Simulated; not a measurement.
# Al5GaAs6: a closer look at a trial structure, part 2 of 2

This session takes a relaxed cell of Al5GaAs6 and sets out to see whether it has a gap, which orbitals make up the states near it and how charge is shared, tighten the relaxation and compute its phonons.

DFT PBE, scalar-relativistic, plane waves, PAW. Earlier steps stand in the parts before.

**4. Force constants and dispersion**

Contents of input.yaml:

```yaml
crystal:
  lattice:
    - [4.0537588416, 0.0, 0.0]
    - [0.0, 4.0537588416, 0.0]
    - [0.0, 0.0, 17.1848253509]
  atoms:
    - { symbol: Al, position: [0.0, 0.0, 0.6669089007] }
    - { symbol: Al, position: [0.5, 0.5, 0.8334609665] }
    - { symbol: Al, position: [0.0, 0.0, 0.0] }
    - { symbol: Al, position: [0.5, 0.5, 0.1665390335] }
    - { symbol: Al, position: [0.0, 0.0, 0.3330910993] }
    - { symbol: Ga, position: [0.5, 0.5, 0.5] }
    - { symbol: As, position: [0.5, 0.0, 0.9167342127] }
    - { symbol: As, position: [0.0, 0.5, 0.0832657873] }
    - { symbol: As, position: [0.5, 0.0, 0.2498213508] }
    - { symbol: As, position: [0.0, 0.5, 0.4160418721] }
    - { symbol: As, position: [0.5, 0.0, 0.5839581279] }
    - { symbol: As, position: [0.0, 0.5, 0.7501786492] }
basis:
  ecutwfc: 420
kpoints:
  mp_grid: { grid: [8, 8, 2] }
hamiltonian:
  xc: pbe
scf:
  occupations: { method: fixed }
output:
  eigenvalues: true
phonons:
  method: dfpt
  dielectric: true
  rigid_motions: translations
  qmesh: [2, 2, 1]
  temperatures: { t_max: 1000, t_step: 100 }
  qpath:
    path:
      - [[0.0, 0.0, 0.0], [0.0, 0.5, 0.0], [0.5, 0.5, 0.0], [0.0, 0.0, 0.0], [0.0, 0.0, 0.5], [0.0, 0.5, 0.5], [0.5, 0.5, 0.5], [0.0, 0.0, 0.5]]
      - [[0.0, 0.5, 0.0], [0.0, 0.5, 0.5]]
      - [[0.5, 0.5, 0.0], [0.5, 0.5, 0.5]]
    npoints: 8
```

Command:

```
$ dft run input.yaml --threads 4 --pin off --max-ram 8192MiB --backend cpu --events-out ev --progress --plain --runs-dir out
```

What it wrote:

```text
Warning: phonons: the dynamical matrix that this run interpolates holds no multipole term above the dipole-dipole one, and a site of this crystal is no centre of inversion, so its interpolated transverse optical and acoustic branches and sound speeds can stay off near Gamma, and the density of states and the thermodynamics with them. What a run solves at a wave vector of phonons.qpoints, Gamma apart, where the deck admits one, is free of this, and under fd what a larger phonons.supercell samples
Warning: RAYON_NUM_THREADS=4 ignored (pool sized by the plan → 4); use --threads N
Engine: dft, x86_64-unknown-linux-gnu
Pseudopotentials: kind: paw
Pseudopotential: Al, paw, valence charge 3, recommended cutoff 420 eV (normal), Al.paw
Pseudopotential: Ga, paw, valence charge 13, recommended cutoff 420 eV (normal), Ga.paw
Pseudopotential: As, paw, valence charge 15, recommended cutoff 420 eV (normal), As.paw
Functional definition: PBE
  parameter kappa = 0.804
  parameter beta = 0.06672455060314922
  exchange = pbe_x(kappa = kappa, mu = beta*pi^2/3)
  correlation = pbe_c(beta = beta)
Crystal: 12 atoms, lattice volume = 282.398 Å³
Basis set: ecut = 420 eV, 5545 PW (Γ), exchange–correlation on 60×60×240 points (8 copies of the dense FFT grid, shifted against one another)
Bands: 71, of which v1, the nominal top of the filled ones, is band 59 counted from 1 (58 counted from 0)
Symmetry: 8 space group operations
k-points: 68 of 128 (irreducible under 1 space group operation, time reversal used)
Non-local potential: Al, projectors of the file, l = 0: 2, l = 1: 2, l = 2: 1
Non-local potential: Ga, projectors of the file, l = 0: 2, l = 1: 2, l = 2: 3, l = 3: 1
Non-local potential: As, projectors of the file, l = 0: 2, l = 1: 2, l = 2: 3, l = 3: 1
PAW form: soft (Blöchl's): semilocal exchange-correlation on the pseudo side does not see the compensation charge
PAW one-centre angular grid: Al, 110 points (default); XC on 64 Gauss nodes
PAW one-centre angular grid: Ga, 590 points (default); XC on 64 Gauss nodes
PAW one-centre angular grid: As, 590 points (default); XC on 64 Gauss nodes
Initial density: superposition of atomic densities (neutral atoms: chi_scale 0, normalization atom), corrected by the library's trained network
Initial wavefunctions: pseudopotential atomic-orbital guess
Functional: x = pbe(κ = 0.804, μ = 0.2195149727645171), c = pbe(β = 0.06672455060314922)
SCF iter   1: F=—  HF=-35612.926887 eV  |F-HF|=—  |Δ(HF+E_count)|=         —  Δρ=1.78e-3  dr2=1.90e-2  ethr=1.77e-3  ⟨swp⟩=4.7  Hψ=15726  notcnv=0  defer=599
preconditioner: auto → Resta (q_TF=auto, 2.359 Å⁻¹)  ε∞=3.9  [insulator: Δε(μ)=1.388 eV  Ē_g=9.948 eV  n_scr=68 (ndim 8)  ℏωp=16.8 eV  f_vac=0.019  ε∞_Penn≈3.9]
SCF iter   2: F=—  HF=-35612.921111 eV  |F-HF|=—  |Δ(HF+E_count)|=   5.78e-3  Δρ=9.25e-4  dr2=4.61e-3  ethr=1.61e-5  ⟨swp⟩=2.2  Hψ=7607  notcnv=0  defer=679
SCF iter   3: F=—  HF=-35612.920699 eV  |F-HF|=—  |Δ(HF+E_count)|=   4.11e-4  Δρ=4.03e-4  dr2=6.29e-4  ethr=3.91e-6  ⟨swp⟩=2.0  Hψ=6551  notcnv=0  defer=680
SCF iter   4: F=—  HF=-35612.920504 eV  |F-HF|=—  |Δ(HF+E_count)|=   1.96e-4  Δρ=1.48e-4  dr2=1.07e-4  ethr=5.33e-7  ⟨swp⟩=2.0  Hψ=6469  notcnv=0  defer=614
SCF iter   5: F=—  HF=-35612.920567 eV  |F-HF|=—  |Δ(HF+E_count)|=   6.31e-5  Δρ=5.18e-5  dr2=1.83e-5  ethr=9.03e-8  ⟨swp⟩=2.0  Hψ=6415  notcnv=0  defer=410
SCF iter   6: F=—  HF=-35612.920580 eV  |F-HF|=—  |Δ(HF+E_count)|=   1.32e-5  Δρ=2.56e-5  dr2=2.76e-6  ethr=1.55e-8  ⟨swp⟩=2.7  Hψ=8383  notcnv=0  defer=385
SCF iter   7: F=—  HF=-35612.920634 eV  |F-HF|=—  |Δ(HF+E_count)|=   5.37e-5  Δρ=7.89e-6  dr2=1.38e-7  ethr=2.34e-9  ⟨swp⟩=2.2  Hψ=6925  notcnv=0  defer=385
SCF iter   8: F=—  HF=-35612.920634 eV  |F-HF|=—  |Δ(HF+E_count)|=   4.81e-7  Δρ=1.53e-6  dr2=7.47e-9  ethr=1.17e-10  ⟨swp⟩=2.0  Hψ=8455  notcnv=0  defer=385
SCF iter   9: F=—  HF=-35612.920634 eV  |F-HF|=—  |Δ(HF+E_count)|=   3.25e-9  Δρ=5.94e-7  dr2=9.87e-10  ethr=6.33e-12  ⟨swp⟩=2.0  Hψ=8455  notcnv=0  defer=385
SCF iter  10: F=—  HF=-35612.920634 eV  |F-HF|=—  |Δ(HF+E_count)|=   3.29e-9  Δρ=1.88e-7  dr2=2.03e-10  ethr=1.00e-12  ⟨swp⟩=2.0  Hψ=8455  notcnv=0  defer=385
SCF iter  11: F=-35612.920634 eV  HF=-35612.920634 eV  |F-HF|=3.64e-11  |Δ(HF+E_count)|=  1.31e-10  Δρ=9.02e-8  dr2=4.96e-11  ethr=1.00e-12  ⟨swp⟩=13.7  Hψ=27891  notcnv=0
SCF 1 converged in 11 iterations: F = -35612.920634 eV  dr2 = 4.96e-11
DFPT response loops at Γ: preconditioner auto → Resta (q_TF=auto, 2.359 Å⁻¹)  ε∞=6.6 (no band partly filled); β = 1.00, the filter's whole step (`scf.mixing.beta` (0.50) is not read by the response loops at its default; to damp them type it under 1.00, their step now; it binds the ground state too); Broyden in place of MSR1
── the response to a field inside a basis, on 20×20×6 k-points: an SCF that follows is theirs, and a resumed run solves both again ──
Bands: 60, of which v1, the nominal top of the filled ones, is band 59 counted from 1 (58 counted from 0)
k-points: 165 of 2400 (time reversal used)
Initial density: handed on by an earlier stage of this run
Initial wavefunctions: pseudopotential atomic-orbital guess (no wavefunctions were taken with the density)
Eigensolver: Dense (165 Hₖ)
SCF iter   1: F=—  HF=-35612.341999 eV  |F-HF|=—  |Δ(HF+E_count)|=         —  Δρ=5.09e-4  dr2=4.92e-4  ethr=1.00e-1
preconditioner: auto → Resta (q_TF=auto, 2.359 Å⁻¹)  ε∞=4.8  [insulator: Δε(μ)=1.531 eV  Ē_g=8.597 eV  n_scr=68 (ndim 8)  ℏωp=16.8 eV  f_vac=0.015  ε∞_Penn≈4.8]
SCF iter   2: F=—  HF=-35612.342016 eV  |F-HF|=—  |Δ(HF+E_count)|=   1.64e-5  Δρ=2.86e-4  dr2=1.59e-4  ethr=4.17e-7
SCF iter   3: F=—  HF=-35612.342080 eV  |F-HF|=—  |Δ(HF+E_count)|=   6.42e-5  Δρ=8.41e-5  dr2=1.46e-5  ethr=1.34e-7
SCF iter   4: F=—  HF=-35612.342079 eV  |F-HF|=—  |Δ(HF+E_count)|=   8.07e-7  Δρ=2.47e-5  dr2=1.78e-6  ethr=1.24e-8
SCF iter   5: F=—  HF=-35612.342081 eV  |F-HF|=—  |Δ(HF+E_count)|=   1.52e-6  Δρ=7.78e-6  dr2=3.09e-7  ethr=1.51e-9
SCF iter   6: F=-35612.342081 eV  HF=-35612.342081 eV  |F-HF|=4.01e-8  |Δ(HF+E_count)|=   1.76e-7  Δρ=3.34e-6  dr2=4.95e-8  ethr=2.62e-10
SCF 1 converged in 6 iterations: F = -35612.342081 eV  dr2 = 4.95e-8
DFPT response loops at Γ: preconditioner auto → Resta (q_TF=auto, 2.359 Å⁻¹)  ε∞=6.3 (no band partly filled); β = 1.00, the filter's whole step (`scf.mixing.beta` (0.50) is not read by the response loops at its default; to damp them type it under 1.00, their step now; it binds the ground state too); Broyden in place of MSR1
WARN: field response: ε∞ stands inside a basis, on 20×20×6 points; the force constants stand on the 8×8×2 k-mesh, whose period is 9.20 times the interband length at k = (0.0000, 0.0000, 0.0000), direct gap 1.397 eV, under 14: take them and everything formed from them as unconverged, and compare with a denser kpoints.mp_grid
NSCF: frozen V_eff on 30 k-points
NSCF: frozen V_eff on 100 k-points
DFPT response loops at q = (0, -0.5, 0) (fractional): preconditioner auto → Resta (q_TF=auto, 2.359 Å⁻¹)  ε∞=6.6 (no band partly filled); β = 1.00, the filter's whole step (`scf.mixing.beta` (0.50) is not read by the response loops at its default; to damp them type it under 1.00, their step now; it binds the ground state too); Broyden in place of MSR1
```

It took 43 min on 4 threads of Intel Xeon Platinum 8259CL at 2.50GHz (Skylake/Cascade Lake), shared host.

Time ran out before the run ended; nothing from it is used below.

**5. Phonons at the zone centre**

Changes to input.yaml since step 4:

```diff
@@ -32,9 +32 @@
   rigid_motions: translations
-  qmesh: [2, 2, 1]
-  temperatures: { t_max: 1000, t_step: 100 }
-  qpath:
-    path:
-      - [[0.0, 0.0, 0.0], [0.0, 0.5, 0.0], [0.5, 0.5, 0.0], [0.0, 0.0, 0.0], [0.0, 0.0, 0.5], [0.0, 0.5, 0.5], [0.5, 0.5, 0.5], [0.0, 0.0, 0.5]]
-      - [[0.0, 0.5, 0.0], [0.0, 0.5, 0.5]]
-      - [[0.5, 0.5, 0.0], [0.5, 0.5, 0.5]]
-    npoints: 8
```

Command:

```
$ dft run input.yaml --threads 4 --pin off --max-ram 8192MiB --backend cpu --events-out ev --progress --plain --runs-dir out
```

What it wrote:

```text
Warning: RAYON_NUM_THREADS=4 ignored (pool sized by the plan → 4); use --threads N
[... 10 set-up lines as earlier in the session ...]
Crystal: 12 atoms, lattice volume = 282.398 Å³
Basis set: ecut = 420 eV, 5545 PW (Γ), exchange–correlation on 60×60×240 points (8 copies of the dense FFT grid, shifted against one another)
Bands: 71, of which v1, the nominal top of the filled ones, is band 59 counted from 1 (58 counted from 0)
[... 1 set-up line as earlier in the session ...]
k-points: 68 of 128 (irreducible under 1 space group operation, time reversal used)
[... 10 set-up lines as earlier in the session ...]
SCF iter   1: F=—  HF=-35612.926887 eV  |F-HF|=—  |Δ(HF+E_count)|=         —  Δρ=1.78e-3  dr2=1.90e-2  ethr=1.77e-3  ⟨swp⟩=4.7  Hψ=15726  notcnv=0  defer=599
preconditioner: auto → Resta (q_TF=auto, 2.359 Å⁻¹)  ε∞=3.9  [insulator: Δε(μ)=1.388 eV  Ē_g=9.948 eV  n_scr=68 (ndim 8)  ℏωp=16.8 eV  f_vac=0.019  ε∞_Penn≈3.9]
SCF iter   2: F=—  HF=-35612.921111 eV  |F-HF|=—  |Δ(HF+E_count)|=   5.78e-3  Δρ=9.25e-4  dr2=4.61e-3  ethr=1.61e-5  ⟨swp⟩=2.2  Hψ=7607  notcnv=0  defer=679
SCF iter   3: F=—  HF=-35612.920699 eV  |F-HF|=—  |Δ(HF+E_count)|=   4.11e-4  Δρ=4.03e-4  dr2=6.29e-4  ethr=3.91e-6  ⟨swp⟩=2.0  Hψ=6551  notcnv=0  defer=680
SCF iter   4: F=—  HF=-35612.920504 eV  |F-HF|=—  |Δ(HF+E_count)|=   1.96e-4  Δρ=1.48e-4  dr2=1.07e-4  ethr=5.33e-7  ⟨swp⟩=2.0  Hψ=6469  notcnv=0  defer=614
SCF iter   5: F=—  HF=-35612.920567 eV  |F-HF|=—  |Δ(HF+E_count)|=   6.31e-5  Δρ=5.18e-5  dr2=1.83e-5  ethr=9.03e-8  ⟨swp⟩=2.0  Hψ=6415  notcnv=0  defer=410
SCF iter   6: F=—  HF=-35612.920580 eV  |F-HF|=—  |Δ(HF+E_count)|=   1.32e-5  Δρ=2.56e-5  dr2=2.76e-6  ethr=1.55e-8  ⟨swp⟩=2.7  Hψ=8383  notcnv=0  defer=385
SCF iter   7: F=—  HF=-35612.920634 eV  |F-HF|=—  |Δ(HF+E_count)|=   5.37e-5  Δρ=7.89e-6  dr2=1.38e-7  ethr=2.34e-9  ⟨swp⟩=2.2  Hψ=6925  notcnv=0  defer=385
SCF iter   8: F=—  HF=-35612.920634 eV  |F-HF|=—  |Δ(HF+E_count)|=   4.81e-7  Δρ=1.53e-6  dr2=7.47e-9  ethr=1.17e-10  ⟨swp⟩=2.0  Hψ=8455  notcnv=0  defer=385
SCF iter   9: F=—  HF=-35612.920634 eV  |F-HF|=—  |Δ(HF+E_count)|=   3.25e-9  Δρ=5.94e-7  dr2=9.87e-10  ethr=6.33e-12  ⟨swp⟩=2.0  Hψ=8455  notcnv=0  defer=385
SCF iter  10: F=—  HF=-35612.920634 eV  |F-HF|=—  |Δ(HF+E_count)|=   3.29e-9  Δρ=1.88e-7  dr2=2.03e-10  ethr=1.00e-12  ⟨swp⟩=2.0  Hψ=8455  notcnv=0  defer=385
SCF iter  11: F=-35612.920634 eV  HF=-35612.920634 eV  |F-HF|=3.64e-11  |Δ(HF+E_count)|=  1.31e-10  Δρ=9.02e-8  dr2=4.96e-11  ethr=1.00e-12  ⟨swp⟩=13.7  Hψ=27891  notcnv=0
SCF 1 converged in 11 iterations: F = -35612.920634 eV  dr2 = 4.96e-11
DFPT response loops at Γ: preconditioner auto → Resta (q_TF=auto, 2.359 Å⁻¹)  ε∞=6.6 (no band partly filled); β = 1.00, the filter's whole step (`scf.mixing.beta` (0.50) is not read by the response loops at its default; to damp them type it under 1.00, their step now; it binds the ground state too); Broyden in place of MSR1
Step cancelled. What follows is not a result of the run: it is the report of the last solve that finished, which converged after 11 SCF iterations.
Free energy (F): -35612.920634 eV
Harris-Foulkes:  -35612.920634 eV  (|F-HF|=3.64e-11)
Internal energy: -35612.920634 eV  (E = F + TS)
E sigma→0 (E₀):  -35612.920634 eV
Fermi energy:    6.252561 eV
--- Per-component energies (eV) ---
  E_band       = -1699.939531
  E_kinetic    = 847.032449
  E_local      = -15985.861880  (includes V_loc(G=0)·N_el)
  E_nonlocal   = -3545.750788
  E_hartree    = 8351.441510
  E_xc         = -740.939427
  E_vxc        = -675.695891  (∫ρ·V_xc dr)
  E_paw        = -15339.900920  (= ΣΔE_a)
  E_vpaw       = 957.454062  (= ΣTr[D̂ρ^β])
  E_aug_tail   = -0.000078  (compensation charges beyond the density's cutoff)
  E_ewald      = -9198.941500
  E_smearing   = -0.000000  (= −TS)
  E_closure    = 0.000000  (closes the sum)
  Σ components = -35612.920634   (vs F -35612.920634, Δ=0.00e0)
--- Band table (eV; the first three rows and the last of 68) ---
  k-point 0: bands = ["-28.3402", "-28.3402", "-28.3396", "-28.3394", "-28.3189", "-28.3185", "-28.3151", "-28.3151", "-28.3087", "-28.3087", "-28.2071", "-28.2067", "-28.2063", "-28.2063", "-28.2059", "-28.2059", "-28.2057", "-28.2057", "-28.2051", "-28.2051", "-28.2048", "-28.2048", "-28.1976", "-28.1974", "-28.1970", "-28.1970", "-28.1970", "-28.1966", "-28.1958", "-28.1958", "-8.1798", "-8.1110", "-8.1110", "-8.0741", "-8.0584", "-5.5623", "-5.2317", "-5.1484", "-4.3198", "-4.2525", "-3.6197", "0.6859", "1.7305", "1.9958", "4.0080", "4.0807", "4.0807", "4.2467", "4.4414", "4.4414", "4.4775", "4.4775", "5.4158", "5.4158", "5.5023", "5.5023", "6.2379", "6.2526", "6.2526", "7.6494", "7.7428", "8.1651", "8.3056", "8.4536", "9.1099", "9.1755", "9.3700", "9.4497", "9.7830", "9.8679", "10.3960"]
  k-point 1: bands = ["-28.3402", "-28.3402", "-28.3396", "-28.3394", "-28.3189", "-28.3185", "-28.3151", "-28.3151", "-28.3087", "-28.3087", "-28.2071", "-28.2067", "-28.2063", "-28.2063", "-28.2059", "-28.2059", "-28.2057", "-28.2057", "-28.2051", "-28.2051", "-28.2048", "-28.2048", "-28.1976", "-28.1974", "-28.1970", "-28.1970", "-28.1970", "-28.1966", "-28.1958", "-28.1958", "-8.1798", "-8.1110", "-8.1110", "-8.0741", "-8.0584", "-5.5155", "-5.4088", "-4.8203", "-4.7443", "-3.8546", "-3.7942", "0.8690", "1.1948", "2.8000", "3.0552", "4.1665", "4.1665", "4.1877", "4.1877", "4.8765", "4.8765", "4.9331", "4.9331", "5.2773", "5.4847", "5.9294", "5.9294", "6.0702", "6.0702", "7.7692", "7.9505", "8.2487", "8.6372", "8.7325", "8.7423", "8.7938", "8.8697", "9.8412", "9.8668", "10.0825", "10.0845"]
  k-point 2: bands = ["-28.3402", "-28.3402", "-28.3395", "-28.3393", "-28.3190", "-28.3186", "-28.3151", "-28.3151", "-28.3087", "-28.3085", "-28.2069", "-28.2066", "-28.2063", "-28.2063", "-28.2058", "-28.2058", "-28.2057", "-28.2057", "-28.2052", "-28.2051", "-28.2049", "-28.2049", "-28.1976", "-28.1974", "-28.1970", "-28.1970", "-28.1970", "-28.1967", "-28.1958", "-28.1958", "-8.1769", "-8.1162", "-8.1107", "-8.0728", "-8.0596", "-5.4605", "-5.1400", "-5.0602", "-4.2670", "-4.2005", "-3.6145", "0.7386", "1.6098", "1.8583", "3.4498", "3.5731", "3.6161", "4.1306", "4.1727", "4.1742", "4.5229", "4.5582", "5.1564", "5.4494", "5.5322", "5.5538", "5.5938", "5.9509", "6.2160", "8.0514", "8.3579", "8.6001", "8.7034", "9.1214", "9.2669", "9.4197", "9.7514", "9.7644", "10.1017", "10.1808", "10.3966"]
  k-point 67: bands = ["-28.3411", "-28.3399", "-28.3381", "-28.3381", "-28.3193", "-28.3193", "-28.3159", "-28.3150", "-28.3075", "-28.3075", "-28.2069", "-28.2069", "-28.2063", "-28.2059", "-28.2053", "-28.2053", "-28.2050", "-28.2050", "-28.2049", "-28.2049", "-28.2040", "-28.2040", "-28.1975", "-28.1975", "-28.1968", "-28.1968", "-28.1963", "-28.1963", "-28.1962", "-28.1962", "-8.1596", "-8.1596", "-8.0893", "-8.0767", "-8.0612", "-3.6452", "-3.6452", "-3.6324", "-3.6324", "-3.5430", "-3.5430", "0.0770", "0.9338", "0.9344", "0.9684", "1.1079", "1.1856", "3.1374", "3.1851", "3.4768", "3.4768", "3.8126", "3.8308", "3.8374", "3.8614", "3.9016", "3.9016", "3.9081", "3.9081", "8.1615", "8.1615", "8.3206", "8.3206", "8.6055", "8.9747", "8.9814", "9.2037", "10.6294", "10.6294", "11.4429", "11.6476"]
End of that report.
Error: SIGTERM received: cancelled by the caller after 14 completed zone-centre DFPT responses
```

It took 14 min on 4 threads of Intel Xeon Platinum 8259CL at 2.50GHz (Skylake/Cascade Lake), shared host.

Time ran out before the run ended; nothing from it is used below.

**6. Outcome**

The summary covers parts 1 to 2.

| quantity | value |
| --- | --- |
| gap | 1.40 eV, direct on the path |

In words: It has a gap of 1.40 eV, with the valence top at Γ and the conduction bottom at Γ on the path. Of the projected weight, the top eV of the valence band is As 4p (80 %), and the lowest eV of the conduction band Al 3p (40 %) and As 4p (17 %).
